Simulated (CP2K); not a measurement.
# One shape, several levels: doublet [InHF2]+

We compute a comparison of 3 runs (PM3, PM6, GFN1-xTB) of doublet [InHF2]+. 

Program for the calculation: CP2K 2026.2.

2 further runs of the same task are left out: 2 set aside as unsound or not needed.

### 1 Starting point

The species is [InHF2]+ (4 atoms), meant as a doublet with charge +1. SMILES of the parent species: `[F][InH][F]`. The coordinates come from a PBE0-D4/def2-TZVP relaxation. That shape belongs to the parent species and isn't relaxed for this state.

Bond lengths: F1–In2 1.935 Å, In2–F3 1.935 Å, In2–H4 1.681 Å. Angles: F1–In2–F3 106.8°, F1–In2–H4 126.6°, F3–In2–H4 126.6°.

### 2 The energy at PM3 (run 1)

File qs.inp:

```
&GLOBAL
   PROJECT qs
   RUN_TYPE ENERGY
   PRINT_LEVEL MEDIUM
&END GLOBAL

&FORCE_EVAL
   METHOD Quickstep
   &DFT
      CHARGE 1
      MULTIPLICITY 2
      SPIN_POLARIZED T
      &QS
         METHOD PM3
         EPS_DEFAULT 1.0E-10
         &SE
            &COULOMB
               CUTOFF [angstrom] 50
               RC_RANGE [angstrom] 0
            &END COULOMB
            &EXCHANGE
               CUTOFF [angstrom] 50
               RC_RANGE [angstrom] 0
            &END EXCHANGE
         &END SE
      &END QS
      &POISSON
         PERIODIC NONE
         POISSON_SOLVER ANALYTIC
      &END POISSON
      &SCF
         SCF_GUESS ATOMIC
         EPS_SCF 1.0E-06
         MAX_SCF 100
         ADDED_MOS 2
         &DIAGONALIZATION
            ALGORITHM STANDARD
         &END DIAGONALIZATION
         &MIXING
            METHOD DIRECT_P_MIXING
            ALPHA 0.4
         &END MIXING
      &END SCF
      &PRINT
         &MOMENTS
            PERIODIC F
            REFERENCE COM
            MAX_MOMENT 1
         &END MOMENTS
         &MO ON
            ENERGIES T
            OCCUPATION_NUMBERS T
            NDIGITS 6
            &EACH
               QS_SCF 0
            &END EACH
            ADD_LAST NUMERIC
         &END MO
         &HIRSHFELD OFF
         &END HIRSHFELD
      &END PRINT
   &END DFT
   &SUBSYS
      &CELL
         ABC [angstrom] 19 18.5 17.8
         PERIODIC NONE
      &END CELL
      &COORD
         F     -1.694300    -0.668800     0.241700
         In     0.043800     0.113800    -0.088400
         F      1.340800    -1.004700     0.811200
         H      0.365400     1.499400    -0.984800
      &END COORD
      &TOPOLOGY
         &CENTER_COORDINATES
         &END CENTER_COORDINATES
      &END TOPOLOGY
   &END SUBSYS
&END FORCE_EVAL
```

On the command line:

```sh
OMP_NUM_THREADS=1 cp2k.psmp qs.inp > qs.out
```

Output:

```text
CP2K| version string:                                       CP2K version 2026.2
[...]
 GLOBAL| Method name                                                        CP2K
[...]
 GLOBAL| Run type                                                         ENERGY
[...]
                             - Atoms:                                          4
[...]
                             - Spherical basis functions:                     13
[...]
 Number of electrons:                                                          9
[...]
     1 P_Mix/Diag. 0.40E+00    0.0     0.45785780       -32.5637557041 -3.26E+01
[...]
    27 DIIS/Diag.  0.37E-06    0.0     0.00000082       -34.4274568957 -7.45E-12
  *** SCF run converged in    27 steps ***
  Core-core repulsion energy [eV]:                            524.83136774701200
  Core Hamiltonian energy [eV]:                             -1600.80982552601404
  Two-electron integral energy [eV]:                          278.31942596986693
  Electronic energy [eV]:                                   -1461.65011254108049
  Total energy [eV]:                                         -936.81874479406861
  Atomic reference energy [eV]:                               946.49547595504703
  Heat of formation [kcal/mol]:                               223.15073947436420
[...]
 SE_DIPOLE| Moment [Debye]         -0.99494094      -4.28531968       2.77190757
 SE_DIPOLE| Derivative [a.u.]       0.00000000       0.00000000       0.00000000
 ENERGY| Total FORCE_EVAL ( QS ) energy [hartree]            -34.427456895704772
[...]
```

Run time: 0.24 s. Hardware: 1 thread of Arm Neoverse V2, shared host.

### 3 A single-point energy at PM6 (run 2)

File molecule.inp:

```
&force_eval
    method QUICKSTEP
    &dft
        charge 1
        multiplicity 2
        unrestricted_kohn_sham T
        &qs
            method PM6
            eps_default 1.0E-10
            &se
                &coulomb
                    cutoff [angstrom] 50
                    rc_range [angstrom] 0
                &end coulomb
                &exchange
                    cutoff [angstrom] 50
                    rc_range [angstrom] 0
                &end exchange
            &end se
        &end qs
        # no periodic images
        &poisson
            periodic NONE
            poisson_solver ANALYTIC
        &end poisson
        # SCF settings
        &scf
            scf_guess ATOMIC
            eps_scf 1.0E-06
            max_scf 100
            added_mos 8
            &diagonalization
                algorithm STANDARD
            &end diagonalization
            &mixing
                method DIRECT_P_MIXING
                alpha 0.4
            &end mixing
        &end scf
        # extra output
        &print
            &moments
                periodic F
                reference COM
                max_moment 1
            &end moments
            &mo ON
                energies T
                occupation_numbers T
                ndigits 6
                &each
                    qs_scf 0
                &end each
                add_last NUMERIC
            &end mo
            &hirshfeld OFF
            &end hirshfeld
        &end print
    &end dft
    &subsys
        &cell
            abc 13 12.5 11.8
            periodic NONE
        &end cell
        &coord
            F     -1.694300    -0.668800     0.241700
            In     0.043800     0.113800    -0.088400
            F      1.340800    -1.004700     0.811200
            H      0.365400     1.499400    -0.984800
        &end coord
        &topology
            &center_coordinates
            &end center_coordinates
        &end topology
    &end subsys
&end force_eval

&global
    project molecule
    run_type ENERGY
    print_level MEDIUM
&end global
```

On the command line:

```sh
OMP_NUM_THREADS=1 cp2k.psmp molecule.inp > molecule.out
```

Output:

```text
CP2K| version string:                                       CP2K version 2026.2
[...]
 GLOBAL| Method name                                                        CP2K
[...]
 GLOBAL| Run type                                                         ENERGY
[...]
 *** WARNING in qs_environment.F:2191 :: More ADDED_MOs requested for beta ***
 *** spin than available.                                                  ***
 *** WARNING in qs_environment.F:2210 :: More added MOs requested than     ***
 *** available. The full set of unoccupied MOs will be used. Use           ***
 *** 'ADDED_MOS -1' to always use all available MOs and to get rid of this ***
[...]
                             - Atoms:                                          4
[...]
                             - Spherical basis functions:                     13
[...]
 Number of electrons:                                                          9
[...]
     1 P_Mix/Diag. 0.40E+00    0.0     0.46119792       -34.3410183049 -3.43E+01
[...]
    29 DIIS/Diag.  0.22E-06    0.0     0.00000066       -36.6498389216  2.56E-12
  *** SCF run converged in    29 steps ***
  Core-core repulsion energy [eV]:                            561.41657321090111
  Core Hamiltonian energy [eV]:                             -1651.96985763564362
  Two-electron integral energy [eV]:                          186.52089849549054
  Electronic energy [eV]:                                   -1558.70940838789829
  Total energy [eV]:                                         -997.29283517699707
  Atomic reference energy [eV]:                              1006.58135095504736
  Heat of formation [kcal/mol]:                               214.19827935796644
[...]
 SE_DIPOLE| Moment [Debye]         -1.10346198      -4.75344786       3.07477145
 SE_DIPOLE| Derivative [a.u.]       0.00000000       0.00000000       0.00000000
 ENERGY| Total FORCE_EVAL ( QS ) energy [hartree]            -36.649838921614048
[...]
```

Run time: 0.24 s. Hardware: 1 thread of Arm Neoverse V2, shared host.

### 4 The energy at GFN1-xTB (run 3)

File job.inp:

```
&global
  project job
  run_type ENERGY
  print_level MEDIUM
&end global

&force_eval
  method QUICKSTEP
  &dft
    charge 1
    multiplicity 2
    lsd T
    &qs
      method XTB
      eps_default 1.0E-10
      &xtb
        gfn_type 1
        check_atomic_charges F
      &end xtb
    &end qs
    &poisson
      periodic NONE
      poisson_solver ANALYTIC
    &end poisson
    &scf
      scf_guess ATOMIC
      eps_scf 1.0E-06
      max_scf 30
      &ot
        minimizer DIIS
        preconditioner FULL_ALL
      &end ot
      &outer_scf
        eps_scf 1.0E-06
        max_scf 8
      &end outer_scf
    &end scf
    &print
      &moments
        periodic F
        reference COM
        max_moment 1
      &end moments
      &mo_cubes
        nlumo 5
        nhomo -1
        write_cube F
      &end mo_cubes
      &hirshfeld OFF
      &end hirshfeld
    &end print
  &end dft
  &subsys
    &cell
      abc 11 10.5 9.8
      periodic NONE
    &end cell
    &coord
      F     -1.694300    -0.668800     0.241700
      In     0.043800     0.113800    -0.088400
      F      1.340800    -1.004700     0.811200
      H      0.365400     1.499400    -0.984800
    &end coord
    &topology
      &center_coordinates
      &end center_coordinates
    &end topology
  &end subsys
&end force_eval
```

On the command line:

```sh
OMP_NUM_THREADS=1 cp2k.psmp -i job.inp -o job.out
```

Output:

```text
CP2K| version string:                                       CP2K version 2026.2
[...]
 GLOBAL| Method name                                                        CP2K
[...]
 GLOBAL| Run type                                                         ENERGY
[...]
                             - Atoms:                                          4
[...]
                             - Spherical basis functions:                     19
[...]
 Number of electrons:                                                          9
[...]
     1 OT DIIS     0.15E+00    0.0     0.10812555       -11.5897444588 -1.16E+01
[...]
    20 OT DIIS     0.15E+00    0.0     0.00000057       -11.7877536800 -5.72E-11
  *** SCF run converged in    20 steps ***
[...]
 TB_DIPOLE| Moment [Debye]          1.01448851       4.37165002      -2.82794343
 TB_DIPOLE| Derivative [a.u.]       0.00000000       0.00000000       0.00000000
[...]
 ENERGY| Total FORCE_EVAL ( QS ) energy [hartree]            -11.787753679960128
[...]
```

It took 0.48 s on 1 thread of Arm Neoverse V2, shared host.

### 5 Overview of the runs

```csv
run,level,cell,vacuum round the molecule,energy (Eh),HOMO energy (eV),LUMO energy (eV),heat of formation (kcal/mol),wall time
1,PM3,"(19, 18.5, 17.8)",8,-34.427457,-19.84,-12.83,223.2,0.24 s
2,PM6,"(13, 12.5, 11.8)",5,-36.649839,-19.64,-12.50,214.2,0.24 s
3,GFN1-xTB,"(11, 10.5, 9.8)",4,-11.787754,-19.78,–,–,0.48 s
```

### 6 Outcome

```
                                 quantity         value
                      run 3: total energy  -11.78775 Eh
run 3: HOMO energy (highest over α and β)     -19.78 eV
                 run 3: dispersion energy  -1.35 kJ/mol
```

In words: Force-field and semi-empirical energies have zeros of their own, so their totals don't compare. All runs together took 0.96 s, the longest 0.48 s.
